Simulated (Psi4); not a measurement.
**C2H3In (SMILES C#[C][InH2]): revPBE/def2-SVPD (core potential)**

Aim: the vertical singlet–triplet gap of C2H3In at revPBE/def2-SVPD (core potential), from 2 runs. 

The results are computed with Psi4 1.11.

1 further run of the same task is left out (set aside as unsound or not needed). Runs told in other sessions of the task aren't counted.

**1. Starting point**

C2H3In: 6 atoms, total charge 0, spin state singlet. SMILES: `C#[C][InH2]`. Geometry: relaxed at PBE0-D4/def2-TZVP.

Bond lengths: C1–C2 1.210 Å, C2–In3 2.097 Å, C1–H4 1.067 Å, In3–H5 1.713 Å, In3–H6 1.713 Å. Angles: C1–C2–In3 180.0°, C2–C1–H4 180.0°, C2–In3–H5 117.0°, C2–In3–H6 117.0°, H5–In3–H6 126.0°.

**2. Energy and forces at revPBE/def2-SVPD (core potential)**

job.dat reads:

```
memory 2200 mb

molecule {
  0 1
  C     -0.186600    -1.928000     0.015100
  C     -0.070400    -0.723400     0.005900
  In     0.131900     1.363900    -0.010600
  H     -0.289000    -2.989600     0.023300
  H      0.673500     2.081500    -1.468800
  H     -0.259400     2.195500     1.435000
  units angstrom
  symmetry c1
}

set {
  reference rks
  puream true
  e_convergence 1e-09
  d_convergence 1e-08
  scf_type pk
  dft_radial_points 99
  dft_spherical_points 590
}

E, wfn = gradient('revpbe/def2-SVPD', return_wfn=True)
oeprop(wfn, 'QUADRUPOLE', 'MAYER_INDICES', 'WIBERG_LOWDIN_INDICES')
```

Started as:

```console
$ psi4 job.dat job.out -n 1
```

job.out:

```text
[...]
    !!!  WARNING: ECP capability is in beta. Please check occupations closely.  !!!
[...]
  Running in c1 symmetry.
[...]
  Nuclear repulsion =   91.358346393140707
[...]
  Multiplicity = 1
[...]
  Nalpha       = 18
  Nbeta        = 18
[...]
    Number of basis functions: 96
[...]
   @RKS iter   1:  -267.55280116904078   -6.43413e-01   9.05174e-03 ADIIS/DIIS
[...]
   @RKS iter  12:  -268.01591852053167   -1.36424e-12   2.67713e-09 DIIS
[...]
    Orbital Energies [Eh]
    ---------------------
    Doubly Occupied:
       1A     -9.906662     2A     -9.896918     3A     -4.494328
       4A     -2.943245     5A     -2.930538     6A     -2.929652
       7A     -0.708838     8A     -0.700776     9A     -0.699935
      10A     -0.698560    11A     -0.696128    12A     -0.654933
      13A     -0.479799    14A     -0.406132    15A     -0.292679
      16A     -0.275599    17A     -0.253603    18A     -0.241325
[...]
  @RKS Final Energy:  -268.01591852053167
   => Energetics <=
    Nuclear Repulsion Energy =             91.3583463931407067
    One-Electron Energy =                -620.0411350153361809
    Two-Electron Energy =                 289.2475368961846698
    DFT Exchange-Correlation Energy =     -28.5806667945208268
    Empirical Dispersion Energy =           0.0000000000000000
    VV10 Nonlocal Energy =                  0.0000000000000000
    Total Energy =                       -268.0159185205316703
[...]
  -Total Gradient:
     Atom            X                  Y                   Z
    ------   -----------------  -----------------  -----------------
       1        0.003623971196     0.037557763362    -0.000291379249
       2       -0.003802295619    -0.039410366417     0.000299552317
       3       -0.000452016146    -0.004654166800     0.000049093060
       4        0.001126347075     0.011651784432    -0.000088680261
       5       -0.001731230562    -0.002392453008     0.004632144992
       6        0.001235126125    -0.002753568461    -0.004600715441
[...]
 Multipole Moments:
 ------------------------------------------------------------------------------------
     Multipole            Electronic (a.u.)      Nuclear  (a.u.)        Total (a.u.)
 ------------------------------------------------------------------------------------
 L = 1.  Multiply by 2.5417464519 to convert [e a0] to [Debye]
 Dipole X            :          3.2966933           -3.2900290            0.0066644
 Dipole Y            :         34.0624532          -33.9949526            0.0675007
 Dipole Z            :         -0.2661251            0.2657071           -0.0004180
 Magnitude           :                                                    0.0678301
 L = 2.  Multiply by 1.3450342976 to convert [e a0^2] to [Debye ang]
 Quadrupole XX       :        -30.2307511            4.4344161          -25.7963350
 Quadrupole XY       :        -29.5035470           29.5735187            0.0699718
[...]
```

It took 26 s on 1 thread of Intel Xeon Platinum 8375C at 2.90GHz (Ice Lake), shared host; peak memory 1.2 GiB.

**3. The triplet at the same level**

calc.inp reads:

```
memory 2200 mb

molecule {
  0 3
  C     -0.186600    -1.928000     0.015100
  C     -0.070400    -0.723400     0.005900
  In     0.131900     1.363900    -0.010600
  H     -0.289000    -2.989600     0.023300
  H      0.673500     2.081500    -1.468800
  H     -0.259400     2.195500     1.435000
  symmetry c1
  no_reorient
  no_com
}

set {
  basis def2-SVPD
  reference uks
  puream true
  e_convergence 1e-09
  d_convergence 1e-08
  scf_type pk
  dft_radial_points 99
  dft_spherical_points 590
  maxiter 100
}

result, w = gradient('revpbe', return_wfn=True)
oeprop(w, 'QUADRUPOLE', 'MAYER_INDICES', 'MULLIKEN_CHARGES', title='REVPBE')
```

Started as:

```console
$ psi4 -n 1 calc.inp calc.out
```

calc.out (excerpt; [...] marks lines left out):

```text
[...]
  Running in c1 symmetry.
[...]
  Nuclear repulsion =   91.358346393140678
[...]
  Multiplicity = 3
[...]
  Nalpha       = 19
  Nbeta        = 17
[...]
    Number of basis functions: 96
[...]
   @UKS iter   1:  -267.30700874164575   -4.34452e-01   9.64489e-03 ADIIS/DIIS
[...]
   @UKS iter  19:  -267.86969161638342   -4.43379e-12   9.74237e-09 DIIS
[...]
   @S^2 Observed:                2.005771751E+00
[...]
  @UKS Final Energy:  -267.86969161638342
   => Energetics <=
    Nuclear Repulsion Energy =             91.3583463931406783
    One-Electron Energy =                -619.5428375524040803
    Two-Electron Energy =                 288.8198020900048277
    DFT Exchange-Correlation Energy =     -28.5050025471248496
    Empirical Dispersion Energy =           0.0000000000000000
    VV10 Nonlocal Energy =                  0.0000000000000000
    Total Energy =                       -267.8696916163834203
  UHF NO Occupations:
  HONO-2 :   17  A 1.9991296
  HONO-1 :   18  A 1.0000000
[...]
  -Total Gradient:
     Atom            X                  Y                   Z
    ------   -----------------  -----------------  -----------------
       1        0.008605661779     0.089133683784    -0.000686288042
       2       -0.009614067189    -0.099525221167     0.000770357284
       3        0.001589312182     0.016376177580    -0.000141415201
       4        0.001134785972     0.011747278728    -0.000089464995
       5       -0.002391850490    -0.008677597888     0.004848502546
       6        0.000676060371    -0.009055331900    -0.004701677120
[...]
 Multipole Moments:
 ------------------------------------------------------------------------------------
     Multipole            Electronic (a.u.)      Nuclear  (a.u.)        Total (a.u.)
 ------------------------------------------------------------------------------------
 L = 1.  Multiply by 2.5417464519 to convert [e a0] to [Debye]
[...]
  Mulliken Charges: (a.u.)
   Center  Symbol    Alpha    Beta     Spin     Total
       1     C     3.78113  3.34099  0.44015 -1.12212
       2     C     2.14933  1.95154  0.19779  1.89913
       3    IN    11.39219 10.50690  0.88529 -0.89909
       4     H     0.55122  0.57176 -0.02054 -0.12299
       5     H     0.56312  0.31436  0.24876  0.12253
       6     H     0.56300  0.31446  0.24854  0.12254
   Total alpha = 19.00000, Total beta = 17.00000, Total charge =  0.00000
  Mayer Bond Indices:
[...]
```

It took 55 s on 1 thread of Intel Xeon Platinum 8375C at 2.90GHz (Ice Lake), shared host; peak memory 1.2 GiB.

**4. What came out**

At revPBE/def2-SVPD (core potential):

| quantity | value |
| --- | --- |
| singlet: total energy | -268.01592 Eh |
| singlet: dipole moment | 0.17 D |
| singlet: HOMO energy | -6.57 eV |
| singlet: LUMO energy | -2.65 eV |
| singlet: HOMO–LUMO gap | 3.92 eV |
| singlet: largest force on an atom | 2.036 eV/Å |
| triplet: total energy | -267.86969 Eh |
| triplet: dipole moment | 1.47 D |
| triplet: HOMO energy (highest over α and β) | -3.04 eV |
| triplet: ⟨S²⟩ | 2.006 |
| triplet: largest force on an atom | 5.142 eV/Å |
| vertical energy of the triplet above the singlet | 3.979 eV |

In words: At this shape the triplet lies 3.98 eV (92 kcal/mol) above the singlet. The largest force (singlet) is 2.04 eV/Å: the shape isn't a stationary point for this species at this level. With no_com the log's rotational constants are taken about the origin, not the centre of mass, so they aren't the molecule's.
